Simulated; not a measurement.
# 8 H2O + 1 Ag + 1 F in a periodic box: molecular dynamics, part 3 of 3

Purpose: to see how the packed molecules move, order and perhaps react. The start is relaxed first. Runs: 300 steps of 0.75 fs under a Langevin thermostat at 500 K; 400 steps of 0.5 fs under a Langevin thermostat at 500 K. The molecules were packed at random to 1.584 g/cm³.

DFT PBE, plane waves, PAW, scalar-relativistic, no spin polarisation. The steps go on from the part before.

**11. Positions and forces**

Extended XYZ, with forces in eV/Å:

```xyz
26
Lattice="6.573 0.000 0.000 0.000 6.573 0.000 0.000 0.000 6.573" Properties=species:S:1:pos:R:3:forces:R:3 pbc="T T T" time_fs=50.0 T=526 dE=-0.3060
O     6.261    4.385    3.949    1.634    1.716    0.533
H     5.717    3.749    4.371   -1.064   -1.444    0.812
H     6.074    4.368    3.022   -0.425   -0.410   -1.338
O     2.468    2.821    4.755    2.168    3.123    1.481
H     1.977    3.670    4.834    0.155   -0.758   -0.275
H     1.888    2.206    4.412   -2.320   -2.160   -1.322
O     3.496    4.714    7.233    0.338    1.599   -1.465
H     4.369    4.234    7.234   -0.129   -0.230    0.215
H     3.449    5.317    6.303   -0.549   -0.934    1.331
O     1.004    0.312    4.069   -1.277   -0.858    0.096
H     1.118    0.531    3.093    0.305    0.663   -0.580
H     0.393   -0.483    4.089    0.439    0.204    0.046
O     5.538    3.086    1.140   -0.621   -2.022    1.172
H     5.129    2.365    1.796    1.152    1.780   -1.905
H     5.811    2.534    0.325   -0.585    0.228    0.751
O     3.146   -0.356    5.181    1.601   -0.972   -1.545
H     3.587   -0.659    4.303   -0.702    0.732    1.717
H     2.210   -0.123    4.891    0.293    0.046   -0.094
O     5.650    1.615    5.462    3.693    0.229    0.256
H     4.852    1.330    5.069   -1.709   -0.823   -0.868
H     6.481    1.141    5.007   -2.082    0.976    0.614
O     4.727    6.667    2.494   -2.899    0.071    0.012
H     4.147    6.362    1.729    0.704    0.089    0.899
H     5.603    6.625    2.184    2.094   -0.043   -0.970
Ag    2.176    3.138    1.142   -0.263   -1.018    0.166
F     1.336    1.210    1.671    0.048    0.217    0.261
26
Lattice="6.573 0.000 0.000 0.000 6.573 0.000 0.000 0.000 6.573" Properties=species:S:1:pos:R:3:forces:R:3 pbc="T T T" time_fs=100.0 T=399 dE=-0.0874
O     6.548    3.996    4.185    0.025   -0.394    3.165
H     6.461    3.654    5.204    0.164    1.051   -3.290
H     6.089    3.257    3.760   -0.157   -0.009   -0.168
O     2.523    2.934    4.785    0.464   -3.956   -0.593
H     1.823    3.377    4.309   -0.938    0.752   -0.479
H     2.373    1.934    4.426    0.391    3.073    1.267
O     3.241    4.796    7.654    1.358   -1.688    1.145
H     4.110    4.220    7.566   -0.974    0.424    0.394
H     3.195    5.171    6.788   -0.274    1.052   -2.120
O     0.863    0.363    3.963   -0.692   -0.658    0.466
H     0.927    0.640    2.999    0.455    0.308   -0.468
H     0.544   -0.564    3.949    0.269   -0.045    0.146
O     5.371    3.100    1.121   -0.743   -0.946    2.165
H     5.139    2.318    1.730    0.234    1.406   -0.512
H     5.535    2.556    0.345    0.359   -0.503   -1.627
O     3.434   -0.387    5.029    0.992   -0.099    0.346
H     3.938   -0.347    4.154   -0.611   -0.126    0.646
H     2.540   -0.149    4.775   -0.885    0.153   -0.297
O     5.556    1.719    5.384   -1.450   -0.804   -1.170
H     4.571    1.555    5.188    1.599    0.117    0.440
H     6.046    1.137    4.700   -0.023    0.620    1.144
O     4.521    6.668    2.720    2.152    0.142    0.409
H     4.081    6.213    1.999   -0.879   -0.644   -0.722
H     5.405    6.203    2.755   -0.969    0.635   -0.111
Ag    1.978    2.966    1.140    0.681    1.143   -0.179
F     1.270    1.207    1.696   -0.549   -1.005    0.003
26
Lattice="6.573 0.000 0.000 0.000 6.573 0.000 0.000 0.000 6.573" Properties=species:S:1:pos:R:3:forces:R:3 pbc="T T T" time_fs=150.0 T=474 dE=-0.1997
O     6.465    4.095    4.209    1.171    0.034   -1.129
H     5.936    3.285    4.227   -0.521   -0.262    0.048
H     6.946    4.082    3.323   -0.890   -0.092    0.968
O     2.430    2.854    5.118   -0.511    3.327    1.298
H     1.657    3.364    4.763    0.336   -0.518    0.197
H     2.438    2.036    4.704   -0.161   -2.774   -1.498
O     3.005    4.762    7.633    1.770   -0.574    0.619
H     3.952    4.348    7.675   -1.558    0.090    0.077
H     2.978    5.182    6.725   -0.022    0.264   -0.302
O     0.865   -0.006    3.998    0.507    0.386   -1.460
H     0.985    0.187    2.957   -0.381    0.121    1.646
H     0.139   -0.657    4.125    0.371    0.235   -0.242
O     5.152    2.973    1.230   -0.283    1.325    2.101
H     5.404    2.217    1.782   -0.036    0.041   -0.036
H     5.370    2.719    0.339    0.153   -0.868   -1.521
O     3.276   -0.584    5.418    0.161    0.255   -0.135
H     3.903   -1.036    4.844    0.638   -0.293   -0.264
H     2.517   -0.507    4.802   -0.894    0.441   -0.020
O     5.302    1.838    5.559    2.588    0.118   -1.236
H     4.720    1.066    5.549   -0.149   -0.485   -0.220
H     6.244    1.563    5.240   -2.083   -0.239    0.646
O     4.547    6.425    2.735   -0.180    0.365    1.578
H     3.913    6.026    2.147   -1.045   -0.486   -0.735
H     5.287    6.629    2.187    1.272    0.247   -0.766
Ag    1.843    2.984    1.159   -0.171   -1.159    0.224
F     1.072    0.974    1.557   -0.082    0.504    0.163
26
Lattice="6.573 0.000 0.000 0.000 6.573 0.000 0.000 0.000 6.573" Properties=species:S:1:pos:R:3:forces:R:3 pbc="T T T" time_fs=200.0 T=562 dE=0.0217
O     6.418    4.107    3.903    0.279   -0.180    1.782
H     6.275    3.384    4.557   -0.016    0.291   -0.283
H     6.183    3.693    3.081   -0.391   -0.338   -1.306
O     2.396    2.647    5.312   -1.250   -0.632   -0.673
H     2.353    3.448    4.750   -0.184   -0.233    0.128
H     1.639    2.064    4.987    1.255    0.756    0.189
O     2.857    4.685    7.785   -0.555    0.977   -2.160
H     3.754    4.193    7.755   -0.645    1.011   -0.151
H     2.670    5.237    6.850    1.228   -1.423    1.927
O     1.191   -0.055    3.826   -0.148    0.351   -0.010
H     1.001    0.231    2.876    0.532    0.586    0.212
H     0.732   -0.898    3.895   -0.582   -0.826    0.208
O     5.074    3.303    1.529   -1.014   -0.566    1.026
H     4.469    2.613    1.941    0.876    0.459   -0.425
H     5.144    3.023    0.614    0.346   -0.830   -0.942
O     3.116   -0.539    5.316    1.400   -0.801    1.113
H     3.924   -0.919    4.871   -1.240    0.473   -0.011
H     2.377   -0.320    4.664    0.242    0.032   -0.697
O     5.319    1.472    5.428    0.268    1.177    0.278
H     4.482    1.054    5.195   -0.686   -0.157   -0.165
H     5.859    0.751    5.746    0.563   -0.464    0.164
O     4.565    6.441    2.775    3.873    1.908   -0.001
H     3.847    6.085    2.291   -1.190   -0.758   -1.571
H     5.391    6.696    2.166   -2.655   -0.892    1.486
Ag    1.729    2.810    1.177    0.260    0.459    0.333
F     0.857    1.028    1.645   -0.566   -0.380   -0.452
```

Reading of run 2. Against a set 500 K the second half averages 459 K with a spread of 57 K (in equilibrium 26 atoms would scatter by about 80 K, over a far longer run). Over the second half H atoms stand 0.6 Å (root mean square) from where they began, and the farthest move is 1.3 Å.

**12. What came out**

What follows sums up all 3 parts.

```
                                    quantity                                    value
                     relaxation of the start                 13 moves, 7.076 eV lower
                               run 1: length                     300 steps of 0.75 fs
     run 1: temperature, first and last step                            481 and 573 K
             run 1: temperature, second half            mean 568 K, from 420 to 757 K
        run 1: potential energy, second half  +60 meV/atom from this run's first step
run 1: mean square displacement, second half   H 0.482, F 0.309, O 0.275, Ag 0.079 Å²
                               run 2: length                      400 steps of 0.5 fs
     run 2: temperature, first and last step                            481 and 562 K
             run 2: temperature, second half            mean 459 K, from 343 to 618 K
        run 2: potential energy, second half   -6 meV/atom from this run's first step
run 2: mean square displacement, second half   H 0.405, O 0.266, F 0.118, Ag 0.024 Å²
```

Mean temperatures of the second halves: 568 K, 459 K. In the last run: over the second half H atoms stand 0.6 Å (root mean square) from where they began, and the farthest move is 1.3 Å. 200 fs on 26 atoms is far too short and small for converged averages. The nuclei move classically, without zero-point motion, which matters most for hydrogen.

Wall-clock times with 26 atoms in the input: PBE relaxation, 41 s; PBE dynamics run (2 runs), 8.5 to 11 min each. They ran on one thread of Arm Neoverse V1. Launch command: `dft run input.yaml --threads 1 --pin off --max-ram 3072MiB --backend cpu --events-out ev --progress --plain --runs-dir out`. The times give a sense of scale, and aren't a controlled comparison. The hosts were shared with other jobs. The program was a development build.
